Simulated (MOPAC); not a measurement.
# CH9N3Si (SMILES C[Si](N)(N)N): PM6-D3H4

What is the vertical ionisation energy of CH9N3Si at PM6-D3H4? 

The calculation is run with MOPAC 23.2.5.

3 further runs of the same task are left out: 1 that didn't finish, 2 set aside as unsound or not needed.

**1. The structure to begin with**

The species is CH9N3Si (14 atoms), meant as a singlet with charge 0. SMILES: `C[Si](N)(N)N`. Geometry: optimised at PM6-D3H4. This is one conformer, not always the lowest.

Bond lengths: C1–Si2 1.858 Å, Si2–N3 1.711 Å, Si2–N4 1.711 Å, Si2–N5 1.711 Å, C1–H6 1.115 Å, C1–H7 1.115 Å, C1–H8 1.115 Å, N3–H9 1.019 Å, N3–H10 1.014 Å, N4–H11 1.019 Å, N4–H12 1.014 Å, N5–H13 1.014 Å, N5–H14 1.019 Å. Some angles: C1–Si2–N3 108.5°, C1–Si2–N4 108.5°, C1–Si2–N5 108.5°, N3–Si2–N4 110.4°, N3–Si2–N5 110.4°, N4–Si2–N5 110.4°, Si2–C1–H6 108.9°, Si2–C1–H7 108.9°, Si2–C1–H8 108.9°, Si2–N3–H9 121.3°.

**2. Vibrational wavenumbers at PM6-D3H4**

Input file job.mop:

```
THERMO(200,600,200) FORCE PM6-D3H4 AUX(PRECISION=9) THREADS=1


C -1.269448 1 0.942732 1 -0.542531 1
Si 0.154824 1 -0.095546 1 0.046725 1
N 0.529132 1 0.356289 1 1.653929 1
N -0.308704 1 -1.741245 1 -0.017359 1
N 1.494553 1 0.186709 1 -0.979348 1
H -1.532778 1 0.637594 1 -1.581965 1
H -2.139622 1 0.780615 1 0.135237 1
H -0.965766 1 2.015303 1 -0.524593 1
H -0.199232 1 0.450123 1 2.360639 1
H 1.469900 1 0.487331 1 2.009415 1
H -0.758737 1 -2.132709 1 -0.843734 1
H -0.110330 1 -2.422360 1 0.707434 1
H 2.105732 1 -0.538933 1 -1.337800 1
H 1.782403 1 1.132510 1 -1.226904 1
```

The run is started by

```sh
mopac job.mop
```

job.out:

```text
MOPAC v23.2.5
PM6-D3H4 CALCULATION RESULTS
[...]
           Empirical Formula: C H9 N3 Si  =    14 atoms
      MOLECULAR POINT GROUP   :   C3
[...]
 DIPOLE           X         Y         Z       TOTAL
 POINT-CHG.     1.083    -0.001    -0.000     1.083
 HYBRID         0.288    -0.001    -0.000     0.288
 SUM            1.372    -0.002    -0.000     1.372
          GRADIENT NORM =   0.06167
[...]
          ZERO POINT ENERGY      64.042 KCAL/MOL
[...]
 FREQUENCY           151.34         C  1 -- H  6         +32.8% (382.7%)      0.0%
[...]
 FREQUENCY           170.84         C  1 -- Si 2         +12.3% (129.6%)      0.0%
[...]
 FREQUENCY          2770.15         N  3 -- H  9         +34.6% ( 60.9%)     98.6%
[...]
 FREQUENCY          2817.38         C  1 -- H  7         +33.2% ( 54.3%)     98.3%
[...]
 FREQUENCY          2885.34         N  5 -- H 13         +35.0% ( 57.3%)     99.3%
[...]
 FREQUENCY          2892.81         N  3 -- H 10         +18.9% ( 42.1%)     99.1%
[...]
   TEMP. (K)   PARTITION FUNCTION   H.O.F.    ENTHALPY  HEAT CAPACITY ENTROPY
                                   KCAL/MOL   CAL/MOLE    CAL/K/MOL  CAL/K/MOL
 298.00  VIB.     0.5521D+02                  3709.4483    26.2041    20.4188
         ROT.     0.4461D+05                   888.2803     2.9808    24.2551
         INT.     0.2463D+07                  4597.7286    29.1849    44.6738
         TRA.     0.8418D+27                  1480.4672     4.9680    39.4408
         TOT.                      -49.180    6078.1958    34.1529    84.1146
 200.00  VIB.     0.7542D+01                  1522.4600    18.0625    11.6275
         ROT.     0.2453D+05                   596.1613     2.9808    23.0664
[...]
           FORCE CONSTANT IN CARTESIAN COORDINATES (Millidynes/A)
    ATOM   CHEMICAL       X               Y               Z
   NUMBER   SYMBOL  FORCE CONSTANT  FORCE CONSTANT  FORCE CONSTANT
      1       C        5.474269        5.665869        5.665869
      2      Si        6.331063        8.259794        8.259796
      3       N        3.985787        7.430243        3.493303
      4       N        3.976339        5.266855        5.666138
      5       N        3.993237        3.689218        7.226877
      6       H        0.858688        3.729757        0.615470
      7       H        0.864879        1.451355        2.887680
      8       H        0.861118        1.332416        3.010380
      9       H        1.049644        2.417109        1.933339
     10       H        2.569977        1.201590        1.679925
[...]
 * JOB ENDED NORMALLY *
[...]
```

Run time: 0.32 s. Hardware: 1 thread of Arm Neoverse N1, shared host.

**3. The doublet cation: the energy at PM6-D3H4**

Input file run.mop:

```
PM6-D3H4 CHARGE=1 UHF 1SCF DISP AUX(PRECISION=6) T=10M THREADS=1
job CH9N3Si

C     -1.269448 +1     0.942732 +1    -0.542531 +1
Si     0.154824 +1    -0.095546 +1     0.046725 +1
N      0.529132 +1     0.356289 +1     1.653929 +1
N     -0.308704 +1    -1.741245 +1    -0.017359 +1
N      1.494553 +1     0.186709 +1    -0.979348 +1
H     -1.532778 +1     0.637594 +1    -1.581965 +1
H     -2.139622 +1     0.780615 +1     0.135237 +1
H     -0.965766 +1     2.015303 +1    -0.524593 +1
H     -0.199232 +1     0.450123 +1     2.360639 +1
H      1.469900 +1     0.487331 +1     2.009415 +1
H     -0.758737 +1    -2.132709 +1    -0.843734 +1
H     -0.110330 +1    -2.422360 +1     0.707434 +1
H      2.105732 +1    -0.538933 +1    -1.337800 +1
H      1.782403 +1     1.132510 +1    -1.226904 +1
```

The run is started by

```sh
mopac run.mop
```

run.out, cut to the lines that bear on the results:

```text
MOPAC v23.2.5
PM6-D3H4 CALCULATION RESULTS
[...]
           Empirical Formula: C H9 N3 Si  =    14 atoms
      MOLECULAR POINT GROUP   :   C3
[...]
     SCF FIELD WAS ACHIEVED
[...]
                              SUM =        153.72277 KCAL/MOL = FINAL HEAT OF FORMATION
          TOTAL ENERGY            =       -850.62824 EV
          ELECTRONIC ENERGY       =      -3231.54780 EV
          CORE-CORE REPULSION     =       2380.91956 EV
          COSMO AREA              =        129.28 SQUARE ANGSTROMS
          COSMO VOLUME            =        119.07 CUBIC ANGSTROMS
          IONIZATION POTENTIAL    =         13.885110 EV
          ALPHA SOMO LUMO (EV)    =        -14.938 -3.497
          BETA  SOMO LUMO (EV)    =        -13.885 -8.476
          NO. OF ALPHA ELECTRONS  =         16
          NO. OF BETA  ELECTRONS  =         15
          MOLECULAR WEIGHT        =         91.1877         POINT GROUP:  C3
[...]
                             CARTESIAN COORDINATES
   1    C       -1.269448000     0.942732000    -0.542531000
[...]
              NET ATOMIC CHARGES AND DIPOLE CONTRIBUTIONS
  ATOM NO.   TYPE          CHARGE      No. of ELECS.   s-Pop       p-Pop       d-Pop
    1          C          -0.645674        4.6457     1.08531     3.56036
    2         Si           0.547735        3.4523     0.93075     1.27005     1.25147
    3          N          -0.370018        5.3700     1.47330     3.89672
    4          N          -0.369022        5.3690     1.47325     3.89577
    5          N          -0.374918        5.3749     1.47318     3.90174
    6          H           0.201106        0.7989     0.79889
    7          H           0.200847        0.7992     0.79915
    8          H           0.201130        0.7989     0.79887
    9          H           0.274514        0.7255     0.72549
   10          H           0.261698        0.7383     0.73830
   11          H           0.274712        0.7253     0.72529
   12          H           0.261523        0.7385     0.73848
[...]
 DIPOLE           X         Y         Z       TOTAL
 POINT-CHG.     1.553    -1.168     0.675     2.057
 HYBRID         0.510    -0.375     0.214     0.669
 SUM            2.063    -1.544     0.889     2.726
[...]
                    (S**2)  =    0.798296
[...]
 * JOB ENDED NORMALLY *
[...]
```

It took 0.06 s on 1 thread of Arm Neoverse N1, shared host.

**4. Outcome**

Level: PM6-D3H4.

```
                                          quantity           value
                run 2, PM6-D3H4: heat of formation  -49.2 kcal/mol
                      doublet cation: total energy    -31.26001 Eh
        doublet cation: HOMO energy (over α and β)       -13.88 eV
        doublet cation: LUMO energy (over α and β)        -8.48 eV
                 doublet cation: dispersion energy    -7.23 kJ/mol
                 doublet cation: heat of formation  153.7 kcal/mol
                              doublet cation: ⟨S²⟩           0.798
vertical ionisation energy (to the doublet cation)        8.799 eV
```

**Reading.** The vertical ionisation energy comes to 8.80 eV (849 kJ/mol).
